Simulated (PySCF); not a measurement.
# VH6O3 (+2): ligand-field states

What do calculations give for the ligand-field states of VH6O3 (+2)?

Computed with PySCF 2.14.0 and routines of our own; the level stands in each step. Atoms count from 0.

## 1. The system as given

10 atoms, charge 2, states of the metal's open shell are computed; geometry from: model geometry, bond lengths from ionic radii.

## 2. Ligand-field states: state-averaged CASSCF

Job settings and geometry (Å):

```
{"job": {"kind": "lf", "basis": {"metal": "x2c-TZVPall", "ligand": "x2c-SVPall"}, "nevpt": true}, "charge": 2, "metal": "V", "open_shell": "d3"}
V      0.000000     0.000000     0.000000
O      1.970000     0.000000     0.000000
H      2.545000     0.775000     0.000000
H      2.545000    -0.775000     0.000000
O     -0.985000     1.706070     0.000000
H     -1.943670     1.816535     0.000000
H     -0.601330     2.591535     0.000000
O     -0.985000    -1.706070     0.000000
H     -0.601330    -2.591535     0.000000
H     -1.943670    -1.816535     0.000000
```

Level: state-averaged CASSCF of the metal d shell, SC-NEVPT2 on the averaged canonical orbitals, state-interaction spin-orbit coupling.

Command:

```
$ OMP_NUM_THREADS=1 python lf_run.py task.json out
```

One launch serves the whole session: the jobs run in the order shown.

The log of the run:

```text
basis functions 120, electrons 51, active (3e, 5o)
stage 1: DIIS on the effective Fock matrix, level shift 0.30
cycle   1  E = -1174.1844595041  dE = -1.174e+03  max|g| = 1.384e+00
cycle   2  E = -1175.2386101182  dE = -1.054e+00  max|g| = 1.075e+00
cycle   3  E = -1175.4331674143  dE = -1.946e-01  max|g| = 5.434e-01
cycle   4  E = -1175.6400830042  dE = -2.069e-01  max|g| = 7.518e-02
cycle   5  E = -1175.6510284854  dE = -1.095e-02  max|g| = 3.264e-02
cycle   6  E = -1175.6521893349  dE = -1.161e-03  max|g| = 3.352e-02
cycle   7  E = -1175.6532571723  dE = -1.068e-03  max|g| = 1.680e-02
cycle   8  E = -1175.6535530639  dE = -2.959e-04  max|g| = 9.754e-03
cycle   9  E = -1175.6536209013  dE = -6.784e-05  max|g| = 6.445e-03
cycle  10  E = -1175.6536505291  dE = -2.963e-05  max|g| = 3.775e-03
[... 3 cycles left out ...]
cycle  14  E = -1175.6536626339  dE = -2.720e-07  max|g| = 4.746e-04
cycle  15  E = -1175.6536627272  dE = -9.329e-08  max|g| = 2.936e-04
cycle  16  E = -1175.6536627617  dE = -3.450e-08  max|g| = 1.851e-04
cycle  17  E = -1175.6536627747  dE = -1.300e-08  max|g| = 1.213e-04
cycle  18  E = -1175.6536627804  dE = -5.645e-09  max|g| = 7.662e-05
cycle  19  E = -1175.6536627825  dE = -2.170e-09  max|g| = 4.964e-05
cycle  20  E = -1175.6536627834  dE = -8.799e-10  max|g| = 3.312e-05
cycle  21  E = -1175.6536627838  dE = -3.970e-10  max|g| = 2.140e-05
cycle  22  E = -1175.6536627840  dE = -1.630e-10  max|g| = 1.406e-05
cycle  23  E = -1175.6536627840  dE = -7.094e-11  max|g| = 9.198e-06
converged average energy = -1175.6536627840

 mult deg   label        CASSCF/cm-1   NEVPT2/cm-1
   4   1   4A1''               0.0           0.0
   4   1   4A2''             191.7         143.3
   4   1   4A2'              997.7         681.6
   4   2   4E'               503.5        1382.0
   4   2   4E''             1818.2        1874.5
   4   1   4A2'            12020.0        9990.7
   2   2   2E''            13736.1       12350.0
   2   2   2E'             14162.4       12467.2
   2   1   2A1'            13866.1       12467.8
   2   1   2A2''           14345.1       12765.5
   2   1   2A1''           14499.9       12877.6
   2   1   2A2'            14828.0       13509.0
   2   2   2E''            15385.4       13934.4
   2   2   2E''            16985.8       14372.0
   2   2   2E'             15338.5       14379.3
   4   2   4E''            17056.8       15029.7
   2   2   2E'             16651.9       15076.4
   2   2   2E'             19152.4       15971.8
   2   1   2A2'            19595.9       17554.4
   2   1   2A1''           19109.4       17669.9
   2   1   2A2''           19487.9       18040.7
   2   1   2A1'            22778.6       19447.1
   2   2   2E''            23004.5       19632.3
   2   2   2E'             22354.6       20639.9
   2   2   2E''            23942.8       22819.0
   2   1   2A2'            32277.2       28039.9
   2   2   2E''            32421.9       28289.2
   2   2   2E'             32880.4       28713.4
   2   1   2A1''           34184.3       30101.9
   2   1   2A2''           34789.2       30572.0
   2   1   2A1'            47418.8       39695.2
   2   2   2E''            49308.0       41631.2
   2   2   2E'             55755.7       48008.6

spin-orbit levels / cm-1
      0.00  x2  4A1'' 0.64 4A2'' 0.35
    140.02  x2  4A1'' 0.83 4A2'' 0.17
    354.34  x2  4A2'' 0.83 4A1'' 0.17
    501.74  x2  4A2'' 0.64 4A1'' 0.36
    821.30  x2  4A2' 0.96 4E'' 0.04
    846.41  x2  4A2' 0.98
   1384.35  x2  4E' 0.95 4E'' 0.04
   1480.98  x2  4E' 0.93 4E'' 0.06
   1590.64  x2  4E' 0.93 4E'' 0.07
   1727.11  x2  4E' 0.99
   2002.86  x2  4E'' 0.99
   2094.39  x2  4E'' 0.93 4E' 0.04
   2145.08  x2  4E'' 0.92 4E' 0.07
   2169.20  x2  4E'' 0.93 4E' 0.07
  10166.52  x2  4A2' 1.00
  10171.09  x2  4A2' 1.00
  12452.50  x2  2E'' 0.73 2A1' 0.26
  12464.26  x2  2E'' 0.66 2E' 0.34
  12633.94  x2  2E' 0.66 2E'' 0.33
  12691.45  x2  2A1' 0.71 2E'' 0.24
  12707.85  x2  2E' 0.97
  12876.24  x2  2A2'' 0.68 2A1'' 0.29
  13142.09  x2  2A1'' 0.70 2A2'' 0.29
  13712.67  x2  2A2' 0.93 2E'' 0.03
  14120.10  x2  2E'' 0.95 2A2' 0.04
  14180.95  x2  2E'' 0.98
  14433.09  x2  2E'' 0.94 2E' 0.03
  14441.48  x2  2E' 1.00
  14617.83  x2  2E'' 0.97
  14691.65  x2  2E' 0.99
```

Wall time 11 s (1 thread of Intel Xeon 6975P-C, shared host); peak memory 0.29 GiB.

In short:

```tsv
quantity	value
spin-orbit constant ζ	160 cm⁻¹
```

Powder susceptibility:

```tsv
T (K)	χT (cm³ K/mol)	μ(eff)
2	0.041	0.57
5	0.062	0.70
10	0.097	0.88
20	0.167	1.16
30	0.238	1.38
50	0.380	1.74
75	0.550	2.10
100	0.707	2.38
150	0.984	2.81
200	1.225	3.13
250	1.429	3.38
300	1.600	3.58
```

## 3. Ligand-field states: state-averaged CASSCF (pyramidal angle at 95°)

Job settings and geometry (Å):

```
{"job": {"kind": "lf", "basis": {"metal": "x2c-TZVPall", "ligand": "x2c-SVPall"}, "nevpt": true, "reuse": true}, "charge": 2, "metal": "V", "open_shell": "d3"}
V      0.000000     0.000000     0.000000
O      1.962504     0.000000    -0.171697
H      2.535316     0.775000    -0.221811
H      2.535316    -0.775000    -0.221811
O     -0.981252     1.699578    -0.171697
H     -1.938827     1.808148    -0.221811
H     -0.596488     2.583148    -0.221811
O     -0.981252    -1.699578    -0.171697
H     -0.596488    -2.583148    -0.221811
H     -1.938827    -1.808148    -0.221811
```

Level: state-averaged CASSCF of the metal d shell, SC-NEVPT2 on the averaged canonical orbitals, state-interaction spin-orbit coupling.

The log of the run:

```text
basis functions 120, electrons 51, active (3e, 5o)
start from the orbitals of the previous structure
stage 1: DIIS on the effective Fock matrix, level shift 0.30
cycle   1  E = -1175.0543740856  dE = -1.175e+03  max|g| = 1.370e+00
cycle   2  E = -1175.6038852979  dE = -5.495e-01  max|g| = 2.694e-01
cycle   3  E = -1175.6468087533  dE = -4.292e-02  max|g| = 6.778e-02
cycle   4  E = -1175.6520670071  dE = -5.258e-03  max|g| = 3.320e-02
cycle   5  E = -1175.6530195604  dE = -9.526e-04  max|g| = 1.701e-02
cycle   6  E = -1175.6532098482  dE = -1.903e-04  max|g| = 8.458e-03
cycle   7  E = -1175.6532554941  dE = -4.565e-05  max|g| = 4.047e-03
cycle   8  E = -1175.6532670338  dE = -1.154e-05  max|g| = 1.821e-03
cycle   9  E = -1175.6532695314  dE = -2.498e-06  max|g| = 7.744e-04
cycle  10  E = -1175.6532700069  dE = -4.755e-07  max|g| = 3.202e-04
cycle  11  E = -1175.6532701087  dE = -1.018e-07  max|g| = 1.238e-04
cycle  12  E = -1175.6532701268  dE = -1.806e-08  max|g| = 4.605e-05
cycle  13  E = -1175.6532701304  dE = -3.666e-09  max|g| = 2.287e-05
cycle  14  E = -1175.6532701312  dE = -7.340e-10  max|g| = 1.131e-05
cycle  15  E = -1175.6532701313  dE = -1.569e-10  max|g| = 5.409e-06
converged average energy = -1175.6532701313

 mult deg   label        CASSCF/cm-1   NEVPT2/cm-1
   4   1   4A2                 0.0           0.0
   4   1   4A1              1363.6        1440.2
   4   2   4E               1621.9        2526.8
   4   2   4E               3081.0        3309.2
   4   1   4A2              3410.8        3361.5
   4   1   4A2             13141.3       11217.5
   2   1   2A2             14538.1       13096.5
   2   2   2E              14920.9       13248.3
   2   2   2E              14505.9       13314.2
   2   1   2A1             15014.9       13710.5
   2   1   2A1             15571.4       14124.8
   2   2   2E              16051.6       14933.3
   2   2   2E              17228.2       15281.1
   2   1   2A2             17248.6       15999.2
   4   2   4E              18178.8       16254.0
   2   2   2E              17703.0       16446.9
   2   2   2E              18808.4       16993.7
   2   2   2E              20314.8       17263.1
   2   1   2A2             20007.8       18568.8
   2   1   2A1             20474.9       19045.0
   2   1   2A2             21064.7       19223.8
   2   1   2A1             24033.8       20906.9
   2   2   2E              24294.6       21255.1
   2   2   2E              23450.2       21692.2
   2   2   2E              25216.1       24114.9
   2   1   2A2             33399.5       29271.2
   2   2   2E              33577.5       29548.8
   2   2   2E              34125.0       30074.7
   2   1   2A2             35342.0       31363.7
   2   1   2A1             35834.6       31699.8
   2   1   2A1             48788.4       41203.0
   2   2   2E              50535.0       42960.1
   2   2   2E              56785.6       49142.1

spin-orbit levels / cm-1
      0.00  x2  4A2 0.98
     18.91  x2  4A2 0.99
   1462.01  x2  4A1 0.99
   1479.97  x2  4A1 0.97
   2396.53  x2  4E 0.97 4E 0.03
   2487.78  x2  4E 0.96 4E 0.04
   2586.78  x2  4E 0.96
   2691.18  x2  4E 0.98
   3155.68  x2  4E 0.59 4A2 0.40
   3271.08  x2  4E 0.49 4A2 0.47
   3319.95  x2  4E 0.97
   3422.53  x2  4E 0.96 4E 0.03
   3522.50  x2  4A2 0.52 4E 0.47
   3560.99  x2  4A2 0.58 4E 0.41
  11240.61  x2  4A2 1.00
  11244.50  x2  4A2 1.00
  13069.48  x2  2A2 0.79 2E 0.19
  13207.34  x2  2E 0.60 2E 0.40
  13266.38  x2  2E 0.73 2A2 0.18 2E 0.05
  13367.90  x2  2E 0.82 2A1 0.09 2E 0.07
  13371.34  x2  2E 0.59 2E 0.40
  13805.99  x2  2A1 0.85 2E 0.12
  14154.20  x2  2A1 0.99
  14874.69  x2  2E 0.99
  15054.32  x2  2E 0.97
  15307.05  x2  2E 0.95
  15328.03  x2  2E 0.99
  16038.49  x2  2A2 0.97
  16188.04  x2  4E 0.98
  16241.59  x2  4E 0.96
```

Run time: 6.7 s. Hardware: 1 thread of Intel Xeon 6975P-C, shared host; peak memory 0.3 GiB.

In short:

```tsv
quantity	value
spin-orbit constant ζ	160 cm⁻¹
```

Powder susceptibility:

```tsv
T (K)	χT (cm³ K/mol)	μ(eff)
2	0.844	2.60
20	1.393	3.34
100	1.597	3.57
300	1.778	3.77
```

## 4. Ligand-field states: state-averaged CASSCF (pyramidal angle at 100°)

Job settings and geometry (Å):

```
{"job": {"kind": "lf", "basis": {"metal": "x2c-TZVPall", "ligand": "x2c-SVPall"}, "nevpt": true, "reuse": true}, "charge": 2, "metal": "V", "open_shell": "d3"}
V      0.000000     0.000000     0.000000
O      1.940071     0.000000    -0.342087
H      2.506336     0.775000    -0.441935
H      2.506336    -0.775000    -0.441935
O     -0.970036     1.680151    -0.342087
H     -1.924338     1.783050    -0.441935
H     -0.581998     2.558050    -0.441935
O     -0.970036    -1.680151    -0.342087
H     -0.581998    -2.558050    -0.441935
H     -1.924338    -1.783050    -0.441935
```

Level: state-averaged CASSCF of the metal d shell, SC-NEVPT2 on the averaged canonical orbitals, state-interaction spin-orbit coupling.

The log of the run:

```text
basis functions 120, electrons 51, active (3e, 5o)
start from the orbitals of the previous structure
stage 1: DIIS on the effective Fock matrix, level shift 0.30
cycle   1  E = -1175.0614846527  dE = -1.175e+03  max|g| = 1.111e+00
cycle   2  E = -1175.6029453807  dE = -5.415e-01  max|g| = 2.693e-01
cycle   3  E = -1175.6456239433  dE = -4.268e-02  max|g| = 6.656e-02
cycle   4  E = -1175.6509015919  dE = -5.278e-03  max|g| = 3.311e-02
cycle   5  E = -1175.6518557917  dE = -9.542e-04  max|g| = 1.696e-02
cycle   6  E = -1175.6520473938  dE = -1.916e-04  max|g| = 8.470e-03
cycle   7  E = -1175.6520938790  dE = -4.649e-05  max|g| = 4.078e-03
cycle   8  E = -1175.6521056997  dE = -1.182e-05  max|g| = 1.833e-03
cycle   9  E = -1175.6521082817  dE = -2.582e-06  max|g| = 7.796e-04
cycle  10  E = -1175.6521087787  dE = -4.970e-07  max|g| = 3.235e-04
cycle  11  E = -1175.6521088866  dE = -1.079e-07  max|g| = 1.251e-04
cycle  12  E = -1175.6521089057  dE = -1.915e-08  max|g| = 5.312e-05
cycle  13  E = -1175.6521089096  dE = -3.921e-09  max|g| = 2.683e-05
cycle  14  E = -1175.6521089104  dE = -7.685e-10  max|g| = 1.329e-05
cycle  15  E = -1175.6521089106  dE = -1.683e-10  max|g| = 6.398e-06
converged average energy = -1175.6521089106

 mult deg   label        CASSCF/cm-1   NEVPT2/cm-1
   4   1   4A2                 0.0           0.0
   4   1   4A1              2792.8        2904.0
   4   2   4E               2916.0        3644.8
   4   2   4E               4750.9        5075.6
   4   1   4A2              6422.6        6494.0
   4   1   4A2             14471.1       12519.4
   2   1   2A2             14850.9       13373.0
   2   2   2E              14887.6       13554.9
   2   2   2E              15805.3       14151.3
   2   1   2A1             16387.8       15050.7
   2   1   2A1             17142.5       15730.8
   2   2   2E              17175.6       15780.4
   2   2   2E              18533.2       16593.1
   4   2   4E              19458.7       17505.0
   2   2   2E              20108.2       18734.9
   2   1   2A2             20090.1       18921.2
   2   2   2E              21832.2       18954.7
   2   2   2E              20864.7       19389.9
   2   1   2A2             21050.5       19582.1
   2   1   2A1             21401.9       19771.4
   2   1   2A2             22969.2       21107.8
   2   1   2A1             25666.0       22729.5
   2   2   2E              24817.2       22932.6
   2   2   2E              25881.6       23315.8
   2   2   2E              27041.7       25552.0
   2   1   2A2             34691.8       30550.1
   2   2   2E              34955.7       30904.6
   2   2   2E              35753.3       31708.3
   2   1   2A1             36917.0       32705.4
   2   1   2A2             36732.6       32730.4
   2   1   2A1             50773.2       43249.3
   2   2   2E              52129.9       44527.5
   2   2   2E              57807.5       50137.7

spin-orbit levels / cm-1
      0.00  x2  4A2 0.99
      7.37  x2  4A2 1.00
   2906.26  x2  4A1 0.98
   2916.65  x2  4A1 0.98
   3545.12  x2  4E 0.99
   3617.89  x2  4E 0.98
   3688.51  x2  4E 0.98
   3755.58  x2  4E 0.99
   5062.70  x2  4E 0.98
   5093.32  x2  4E 0.99
   5105.51  x2  4E 0.98
   5130.45  x2  4E 0.98
   6525.82  x2  4A2 0.99
   6536.46  x2  4A2 0.98
  12525.78  x2  4A2 1.00
  12530.73  x2  4A2 1.00
  13373.99  x2  2A2 0.98
  13508.99  x2  2E 0.98
  13606.76  x2  2E 0.99
  14122.02  x2  2E 0.98
  14222.00  x2  2E 0.97
  15092.43  x2  2A1 0.98
  15719.17  x2  2A1 0.63 2E 0.36
  15787.72  x2  2E 0.63 2A1 0.36
  15821.15  x2  2E 0.98
  16609.04  x2  2E 0.98
  16628.65  x2  2E 0.97
  17424.14  x2  4E 0.99
  17489.70  x2  4E 0.99
  17544.02  x2  4E 0.99
```

Run time: 5.3 s. Hardware: 1 thread of Intel Xeon 6975P-C, shared host; peak memory 0.3 GiB.

Key values:

```tsv
quantity	value
spin-orbit constant ζ	161 cm⁻¹
```

Powder susceptibility:

```tsv
T (K)	χT (cm³ K/mol)	μ(eff)
2	1.200	3.10
20	1.658	3.64
100	1.720	3.71
300	1.819	3.81
```

(Continued in part 2 of 2.)
